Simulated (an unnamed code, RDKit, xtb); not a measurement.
**C5H4F2: ranking a sample of isomers**

Which of a sample of isomers of C5H4F2 is the most stable in the gas at 298.15 K, and what are its properties? The sample is small against all isomers, and the most stable one of this formula need not be in it.

The funnel: GFN2-xTB relaxations, single points with a density functional, relaxations at B3LYP/def2-SVP, harmonic vibrations (at GFN2-xTB), and a last energy at a higher level. All values are calculated.

### Step 1. Candidates

Isomers were taken from a list of plausible structures; this is a sample, not all of them. That gives 14 candidates.

```
label              SMILES     spin
 c069       C#CC(F)(F)C=C  singlet
 c082  C=C1C=C(F)[C@@H]1F  singlet
 c138       C#C/C(F)=C/CF  singlet
 c144       C#C/C=C/C(F)F  singlet
 c270       FC1=C(F)CC=C1  singlet
 c302     F/C=C(/F)C1=CC1  singlet
 c377     C/C(F)=C1C=C\1F  singlet
 c447       C#C/C(=C\F)CF  singlet
 c459       C#C/C=C(\F)CF  singlet
 c554   FC1=C[C@H](F)C=C1  singlet
 c571       C#C/C(F)=C\CF  singlet
 c677       FC(F)C=C1C=C1  singlet
 c736       C=C1C=C1C(F)F  singlet
 c970     C/C(F)=C1C=C/1F  singlet
```

Candidates are built by distance geometry, with a force field where one applies, in up to four conformers (letters a to d).

### Step 2. First filter: tight binding

All 23 starts are relaxed the same way. One of them, c571a (taken from a list of plausible isomers, embedded by distance geometry and MMFF94), in full:

Contents of start.xyz:

```xyz
11
c571a
C      1.214597     1.066341     0.399386
C      0.331827     0.564433    -0.222367
C     -0.690440    -0.120137    -0.918059
C     -1.962732     0.368250    -1.015830
C     -2.485753     1.585515    -0.396734
F     -0.384504    -1.275142    -1.522569
F     -3.164695     2.309232    -1.388813
H      2.013774     1.570036     0.938685
H     -2.635240    -0.257144    -1.550218
H     -1.679639     2.240743    -0.002653
H     -3.190782     1.395609     0.346071
```

Launch:

```
$ xtb start.xyz --gfn 2 --opt
```

Standard output:

```text
* xtb version 6.7.1
   ID    Z sym.   atoms
    1    6 C      1-5
    2    9 F      6, 7
    3    1 H      8-11

           -------------------------------------------------
          |                Calculation Setup                |
           -------------------------------------------------

          program call               : xtb start.xyz --gfn 2 --opt
          coordinate file            : start.xyz
          omp threads                :                     2

           -------------------------------------------------
          |                 G F N 2 - x T B                 |
           -------------------------------------------------

      * Hamiltonian:
        H0-scaling (s, p, d)           1.850000    2.230000    2.230000
        zeta-weighting                 0.500000
      * Dispersion:
        s8                             2.700000
        a1                             0.520000
        a2                             5.000000
        s9                             5.000000
      * Repulsion:
        kExp                           1.500000    1.000000
        rExp                           1.000000
      * Coulomb:
        alpha                          2.000000
        third order                    shell-resolved
        anisotropic                    true
        a3                             3.000000
        a5                             4.000000
        cn-shift                       1.200000
        cn-exp                         4.000000
        max-rad                        5.000000

          ...................................................
          :                      SETUP                      :
          :.................................................:
          :  # basis functions                  32          :
          :  # atomic orbitals                  32          :
          :  # shells                           18          :
          :  # electrons                        38          :
          :  max. iterations                   250          :
          :  Hamiltonian                  GFN2-xTB          :
          :  restarted?                      false          :
          :  GBSA solvation                  false          :
          :  PC potential                    false          :
          :  electronic temp.          300.0000000     K    :
          :  accuracy                    1.0000000          :
          :  -> integral cutoff          0.2500000E+02      :
          :  -> integral neglect         0.1000000E-07      :
          :  -> SCF convergence          0.1000000E-05 Eh   :
          :  -> wf. convergence          0.1000000E-03 e    :
          :  Broyden damping             0.4000000          :
          :  net charge                          0          :
          :  unpaired electrons                  0          :
          ...................................................

[... 7 lines left out ...]
   *** convergence criteria satisfied after 11 iterations ***
[... 28 lines left out ...]
         :: total energy             -22.098553449936 Eh    ::
[... 39 lines left out ...]
          :   energy convergence         0.5000000E-05 Eh   :
          :   grad. convergence          0.1000000E-02 Eh/α :
[... 26 lines left out ...]
 * total energy  :   -22.0985534 Eh     change       -0.4358469E-10 Eh
[... 16 lines left out ...]
 * total energy  :   -22.1041012 Eh     change       -0.5547793E-02 Eh
[... 16 lines left out ...]
 * total energy  :   -22.1049394 Eh     change       -0.8381347E-03 Eh
[... 16 lines left out ...]
 * total energy  :   -22.1050788 Eh     change       -0.1394452E-03 Eh
[... 18 lines left out ...]
 * total energy  :   -22.1052331 Eh     change       -0.1543078E-03 Eh
[... 17 lines left out ...]
 * total energy  :   -22.1052574 Eh     change       -0.2427487E-04 Eh
[... 17 lines left out ...]
 * total energy  :   -22.1052686 Eh     change       -0.1114947E-04 Eh
[... 16 lines left out ...]
 * total energy  :   -22.1052756 Eh     change       -0.7077764E-05 Eh
[... 16 lines left out ...]
 * total energy  :   -22.1052801 Eh     change       -0.4498163E-05 Eh
[... 4 lines left out ...]
   *** GEOMETRY OPTIMIZATION CONVERGED AFTER 9 ITERATIONS ***
[... 2 lines left out ...]
 total energy gain   :        -0.0067267 Eh       -4.2211 kcal/mol
[... 15 lines left out ...]
 final structure:
[... 33 lines left out ...]
          |                Final Singlepoint                |
[... 18 lines left out ...]
          :  -> SCF convergence          0.1000000E-05 Eh   :
          :  -> wf. convergence          0.1000000E-03 e    :
[... 10 lines left out ...]
   *** convergence criteria satisfied after 3 iterations ***
[... 28 lines left out ...]
         :: total energy             -22.105280132087 Eh    ::
[... 48 lines left out ...]
 ---------------------------------------------------------------------------
     #   Z sym  total        # sym  WBO       # sym  WBO       # sym  WBO
 ---------------------------------------------------------------------------
     1   6 C    3.971 --     2 C    2.831     8 H    0.967     4 C    0.127
     2   6 C    3.981 --     1 C    2.831     3 C    1.100
     3   6 C    3.893 --     4 C    1.768     2 C    1.100     6 F    0.956
     4   6 C    3.985 --     3 C    1.768     5 C    1.023     9 H    0.959
                             1 C    0.127
     5   6 C    3.907 --     4 C    1.023    10 H    0.966    11 H    0.954
                             7 F    0.935
     6   9 F    1.105 --     3 C    0.956
     7   9 F    1.003 --     5 C    0.935
     8   1 H    0.989 --     1 C    0.967
     9   1 H    0.993 --     4 C    0.959
    10   1 H    0.996 --     5 C    0.966
    11   1 H    0.996 --     5 C    0.954
 ---------------------------------------------------------------------------

Topologies differ in total number of bonds
Writing topology from bond orders to xtbtopo.mol

molecular dipole:
                 x           y           z       tot (Debye)
 q only:        0.276       0.185       0.860
   full:        0.311       0.202       0.995       2.699
molecular quadrupole (traceless):
                xx          xy          yy          xz          yz          zz
 q only:        1.619       5.991      -1.678      -3.283       2.848       0.059
  q+dip:        4.460       9.593      -3.567      -2.174       4.975      -0.893
   full:        2.777       8.187      -2.695      -3.582       3.758      -0.082

           -------------------------------------------------
          |                Geometry Summary                 |
           -------------------------------------------------

      molecular mass/u    :      102.0822488
   center of mass at/Å    :       -1.1283445       0.6623034      -0.7842155
  moments of inertia/u·Å² :        0.1239248E+03   0.3089990E+03   0.4160668E+03
rotational constants/cm⁻¹ :        0.1360311E+00   0.5455562E-01   0.4051665E-01

 * 7 selected distances

     #   Z          #   Z                                           value/Å
     1   6 C        2   6 C                                       1.2007701
     3   6 C        4   6 C                                       1.3309986
     5   6 C        7   9 F                                       1.3754969 (max)
     1   6 C        8   1 H                                       1.0492846 (min)
     4   6 C        9   1 H                                       1.0794337
     5   6 C       10   1 H                                       1.0946050
     5   6 C       11   1 H                                       1.0975972

 * 3 distinct bonds (by element types)

   Z      Z             #   av. dist./Å        max./Å        min./Å
   1 H    6 C           4     1.0802301     1.0975972     1.0492846
   6 C    6 C           2     1.2658843     1.3309986     1.2007701
   6 C    9 F           1     1.3754969     1.3754969     1.3754969

optimized geometry written to: xtbopt.xyz

           -------------------------------------------------
          | TOTAL ENERGY              -22.105280132087 Eh   |
          | GRADIENT NORM               0.000888207257 Eh/α |
          | HOMO-LUMO GAP               4.019519349455 eV   |
           -------------------------------------------------

------------------------------------------------------------------------
------------------------------------------------------------------------
 total:
```

### Step 3. Distinct minima at GFN2-xTB

23 of the 23 relaxations converged; 1 ended on a minimum already found. 22 distinct structures remain:

```
label  start        SMILES after     spin  energy (kcal/mol)
c270a  drawn       FC1=C(F)CC=C1  singlet                0.0
c554a  drawn   FC1=C[C@H](F)C=C1  singlet                4.7
c082a  drawn  C=C1C=C(F)[C@@H]1F  singlet               28.1
c144b  drawn       C#C/C=C/C(F)F  singlet               35.5
c144a  drawn       C#C/C=C/C(F)F  singlet               35.7
c459b  drawn       C#C/C=C(\F)CF  singlet               36.0
c447a  drawn       C#C/C(=C\F)CF  singlet               36.2
c138a  drawn       C#C/C(F)=C/CF  singlet               37.1
c571a  drawn       C#C/C(F)=C\CF  singlet               37.4
c571b  drawn       C#C/C(F)=C\CF  singlet               37.8
c447b  drawn       C#C/C(=C\F)CF  singlet               37.9
c138b  drawn       C#C/C(F)=C/CF  singlet               40.1
c069a  drawn       C#CC(F)(F)C=C  singlet               43.8
c069b  drawn       C#CC(F)(F)C=C  singlet               44.0
c302a  drawn     F/C=C(/F)C1=CC1  singlet               51.0
c302b  drawn     F/C=C(/F)C1=CC1  singlet               51.4
c677a  drawn       FC(F)C=C1C=C1  singlet               51.9
c677b  drawn       FC(F)C=C1C=C1  singlet               52.2
c970a  drawn     C/C(F)=C1C=C/1F  singlet               55.1
c377a  drawn     C/C(F)=C1C=C\1F  singlet               55.4
c736a  drawn       C=C1C=C1C(F)F  singlet               56.1
c736b  drawn       C=C1C=C1C(F)F  singlet               57.3
```

### Step 4. Single points on the low minima

A choice of the minima (the low ones first, few conformers of a pattern, up to a cap) and the lowest that fell apart get a single point at r2SCAN-D4/def2-SVP on the tight-binding geometry, and one at HF/STO-3G for comparison. The lowest singlets are also tried as triplets at the same geometry (label ending in t). The first, c270a:

Contents of input.yaml:

```yaml
crystal:
  periodic: [false, false, false]
  atoms:
    - {symbol: C, position_ang: [-1.491609, -0.424828, 0.883150]}
    - {symbol: C, position_ang: [-1.568920, 0.737668, 0.217008]}
    - {symbol: C, position_ang: [-0.659061, 0.703282, -0.964846]}
    - {symbol: C, position_ang: [-0.058573, -0.659978, -0.857671]}
    - {symbol: C, position_ang: [-0.549791, -1.296357, 0.213949]}
    - {symbol: F, position_ang: [-2.151393, -0.780131, 1.990732]}
    - {symbol: F, position_ang: [-2.316017, 1.811849, 0.495377]}
    - {symbol: H, position_ang: [0.095254, 1.491126, -0.917407]}
    - {symbol: H, position_ang: [-1.206075, 0.839729, -1.899953]}
    - {symbol: H, position_ang: [0.659890, -1.036284, -1.560115]}
    - {symbol: H, position_ang: [-0.317528, -2.285184, 0.560936]}
basis:
  gaussian:
    orbitals: def2-SVP
hamiltonian:
  xc: r2scan
  dispersion: d4
scf:
  lower_state_search: "off"
```

Launch:

```
$ dft run input.yaml --threads 2 --pin off --max-ram 4350MiB --events-out events.jsonl --progress --plain --runs-dir runs
```

Standard output:

```text
Warning: RAYON_NUM_THREADS=2 ignored (pool sized by the plan → 2); use --threads N
Functional definition: r2SCAN
  name "r2SCAN"
  parameter k0 = 0.174
  parameter k1 = 0.065
  parameter a1 = 4.9479
  exchange = r2scan_x(k0 = k0, k1 = k1, a1 = a1)
  correlation = r2scan_c
these checks for a lower state are left out or cut short: stability, starts, cluster_reference, orbital_swaps, neighbouring_geometries, increment
1318 factors; their error is unknown
mean field evaluation 1: about -10662.0770 eV, gradient 5.2e1 eV
mean field evaluation 2: about -10657.4664 eV, gradient 6.7e1 eV
mean field evaluation 4: about -10668.7807 eV, gradient 5.9e0 eV
mean field evaluation 8: about -10668.8762 eV, gradient 2.1e-1 eV
mean field evaluation 16: about -10668.7778 eV, gradient 1.9e-3 eV
mean field -10668.77777723 eV, -392.0703517559 hartree, gradient 1.3e-6 eV, S^2 0.000000; 0 other end points of the search recorded, 0 dependent functions left out
reference -10668.77778487 eV, -392.0703520368 hartree; 26, 26 occupied and 92, 92 virtual orbitals, 1318 factors
Total energy: -10668.83911960 eV, -392.0726060465 hartree
Checks for a lower state left out: stability, starts, cluster_reference, orbital_swaps, neighbouring_geometries, increment
```

It took 2 s on 2 threads of Intel Xeon at 2.70GHz, shared host.

Relative energies in kcal/mol, each column from its lowest structure that stays in one piece:

```
 label              SMILES     spin  GFN2-xTB  HF/STO-3G  r2SCAN-D4/def2-SVP
 c270a       FC1=C(F)CC=C1  singlet       0.0        0.0                 0.0
 c554a   FC1=C[C@H](F)C=C1  singlet       4.7        7.0                 3.0
 c082a  C=C1C=C(F)[C@@H]1F  singlet      28.1       33.6                24.2
 c144b       C#C/C=C/C(F)F  singlet      35.5       49.1                28.2
c554at   FC1=C[C@H](F)C=C1  triplet         –          –                63.3
c270at       FC1=C(F)CC=C1  triplet         –          –                66.9
c082at  C=C1C=C(F)[C@@H]1F  triplet         –          –               103.1
```

### Step 5. Relaxing the best candidates

3 candidates are relaxed at B3LYP/def2-SVP (chosen among the lowest in one piece). The first, c270a:

input.yaml: that of step 4 with these lines changed.

```diff
@@ -17,6 +17,8 @@
     orbitals: def2-SVP
+total_charge: 0
 hamiltonian:
-  xc: r2scan
-  dispersion: d4
+  xc: {name: B3LYP}
 scf:
   lower_state_search: "off"
+relax:
+  f_tol: 0.006
```

Launch:

```
$ dft run input.yaml --threads 2 --pin off --max-ram 4350MiB --events-out events.jsonl --progress --plain --runs-dir runs
```

Standard output:

```text
Warning: RAYON_NUM_THREADS=2 ignored (pool sized by the plan → 2); use --threads N
The last accepted step is kept in runs//last_step.txt (removed where the run ends without a failure and the disk answers)
Functional definition: B3LYP
  name "B3LYP"
  parameter a0 = 0.2
  parameter ax = 0.72
  parameter ac = 0.81
  exchange = (1 - a0 - ax)*slater_x + ax*b88_x + a0*exact_x
  correlation = (1 - ac)*vwn_rpa_c + ac*lyp_c
these checks for a lower state are left out or cut short: stability, starts, cluster_reference, orbital_swaps, neighbouring_geometries, increment
1334 factors; integrals over basis functions are off by at most 2.9e-4 eV
mean field evaluation 1: about -10668.0911 eV, gradient 5.0e1 eV
mean field evaluation 2: about -10666.3253 eV, gradient 5.6e1 eV
mean field evaluation 4: about -10674.1257 eV, gradient 3.9e0 eV
mean field evaluation 8: about -10674.2090 eV, gradient 4.9e-2 eV
mean field evaluation 16: about -10674.2090 eV, gradient 1.4e-5 eV
mean field -10674.20896625 eV, -392.2699442711 hartree, gradient 4.9e-6 eV, S^2 0.000000; 0 other end points of the search recorded, 0 dependent functions left out
the calculation of the forces begins
reference -10674.20916733 eV, -392.2699516606 hartree; 26, 26 occupied and 92, 92 virtual orbitals, 1334 factors
relax step   1: F+E_penalty+E_count = -10674.20896625 eV  Δ(F+E_penalty+E_count) = +0.000e0 eV  max|allowed force component| = 8.315e-1 eV/Å  Δτ_max = 0.0000 Å  (16 SCF iters, accepted)
these checks for a lower state are left out or cut short: stability, starts, cluster_reference, orbital_swaps, neighbouring_geometries, increment
1334 factors; integrals over basis functions are off by at most 3.1e-4 eV
mean field -10674.24470663 eV, -392.2712577056 hartree, gradient 2.6e-6 eV, S^2 0.000000; 0 other end points of the search recorded, 0 dependent functions left out
the calculation of the forces begins
reference -10674.24490846 eV, -392.2712651230 hartree; 26, 26 occupied and 92, 92 virtual orbitals, 1334 factors
relax step   2: F+E_penalty+E_count = -10674.24470663 eV  Δ(F+E_penalty+E_count) = -3.574e-2 eV  max|allowed force component| = 2.572e-1 eV/Å  Δτ_max = 0.0252 Å  (22 SCF iters, accepted)
these checks for a lower state are left out or cut short: stability, starts, cluster_reference, orbital_swaps, neighbouring_geometries, increment
1334 factors; integrals over basis functions are off by at most 3.1e-4 eV
mean field evaluation 32: about -10674.2483 eV, gradient 2.7e-6 eV
mean field -10674.24831712 eV, -392.2713903888 hartree, gradient 2.6e-6 eV, S^2 0.000000; 0 other end points of the search recorded, 0 dependent functions left out
the calculation of the forces begins
reference -10674.24851920 eV, -392.2713978151 hartree; 26, 26 occupied and 92, 92 virtual orbitals, 1334 factors
relax step   3: F+E_penalty+E_count = -10674.24831712 eV  Δ(F+E_penalty+E_count) = -3.610e-3 eV  max|allowed force component| = 3.924e-2 eV/Å  Δτ_max = 0.0082 Å  (22 SCF iters, accepted)
[... 5 lines left out ...]
relax step   4: F+E_penalty+E_count = -10674.24839677 eV  Δ(F+E_penalty+E_count) = -7.965e-5 eV  max|allowed force component| = 1.580e-2 eV/Å  Δτ_max = 0.0022 Å  (14 SCF iters, accepted)
[... 5 lines left out ...]
relax step   5: F+E_penalty+E_count = -10674.24842482 eV  Δ(F+E_penalty+E_count) = -2.805e-5 eV  max|allowed force component| = 1.430e-2 eV/Å  Δτ_max = 0.0019 Å  (14 SCF iters, accepted)
[... 5 lines left out ...]
relax step   6: F+E_penalty+E_count = -10674.24842385 eV  Δ(F+E_penalty+E_count) = +9.701e-7 eV  max|allowed force component| = 1.280e-2 eV/Å  Δτ_max = 0.0013 Å  (14 SCF iters, rejected (line search))
these checks for a lower state are left out or cut short: stability, starts, cluster_reference, orbital_swaps, neighbouring_geometries, increment
1334 factors; integrals over basis functions are off by at most 3.1e-4 eV
mean field -10674.24843206 eV, -392.2713946129 hartree, gradient 2.9e-6 eV, S^2 0.000000; 0 other end points of the search recorded, 0 dependent functions left out
the calculation of the forces begins
reference -10674.24863410 eV, -392.2714020377 hartree; 26, 26 occupied and 92, 92 virtual orbitals, 1334 factors
relax step   7: F+E_penalty+E_count = -10674.24843206 eV  Δ(F+E_penalty+E_count) = -7.241e-6 eV  max|allowed force component| = 2.114e-3 eV/Å  Δτ_max = 0.0005 Å  (13 SCF iters, accepted)
Total energy: -10674.24863410 eV, -392.2714020377 hartree
Atom 0 at    -1.499225    -0.419955     0.890289 Å, force     0.002114    -0.000537    -0.001891 eV/Å
Atom 1 at    -1.577352     0.749212     0.220050 Å, force     0.000736    -0.000708    -0.000912 eV/Å
Atom 2 at    -0.662282     0.707983    -0.964036 Å, force    -0.000759     0.000042     0.001000 eV/Å
Atom 3 at    -0.048865    -0.667567    -0.865618 Å, force     0.000616    -0.000904    -0.000150 eV/Å
Atom 4 at    -0.547090    -1.305771     0.216260 Å, force    -0.001381     0.000423     0.001022 eV/Å
Atom 5 at    -2.160707    -0.763478     1.993179 Å, force    -0.000609     0.000190     0.000746 eV/Å
Atom 6 at    -2.327865     1.808974     0.512206 Å, force    -0.000806     0.000810     0.000418 eV/Å
Atom 7 at     0.100160     1.507920    -0.920425 Å, force     0.000170    -0.000084     0.000041 eV/Å
Atom 8 at    -1.213010     0.851301    -1.912345 Å, force     0.000068    -0.000114     0.000028 eV/Å
Atom 9 at     0.681400    -1.056674    -1.574758 Å, force    -0.000081     0.000824    -0.000425 eV/Å
Atom 10 at    -0.308987    -2.311053     0.566358 Å, force    -0.000068     0.000057     0.000123 eV/Å
Dipole moment:     0.321927    -0.075237    -0.376378 e Å
Checks for a lower state left out: stability, starts, cluster_reference, orbital_swaps, neighbouring_geometries, increment
```

Run time: 20 s. Hardware: 2 threads of Intel Xeon at 2.70GHz, shared host.

Energy change by step (eV): 0.0000, -0.0357, -0.0394, -0.0394, -0.0395, -0.0395, -0.0395.

After the run. Bond lengths: C1–C2 1.350 Å, C2–C3 1.497 Å, C3–C4 1.509 Å, C1–C5 1.465 Å, C4–C5 1.351 Å, C1–F6 1.331 Å, C2–F7 1.331 Å, C3–H8 1.106 Å, C3–H9 1.106 Å, C4–H10 1.090 Å, C5–H11 1.091 Å. Some angles: C1–C2–C3 109.5°, C1–C2–F7 127.8°, C3–C2–F7 122.7°, C2–C1–C5 109.4°, C2–C1–F6 127.3°, C5–C1–F6 123.2°, C2–C3–C4 102.8°, C3–C4–C5 109.4°, C1–C5–C4 108.8°, C2–C3–H8 111.7°.

(Continued in part 2 of 2.)
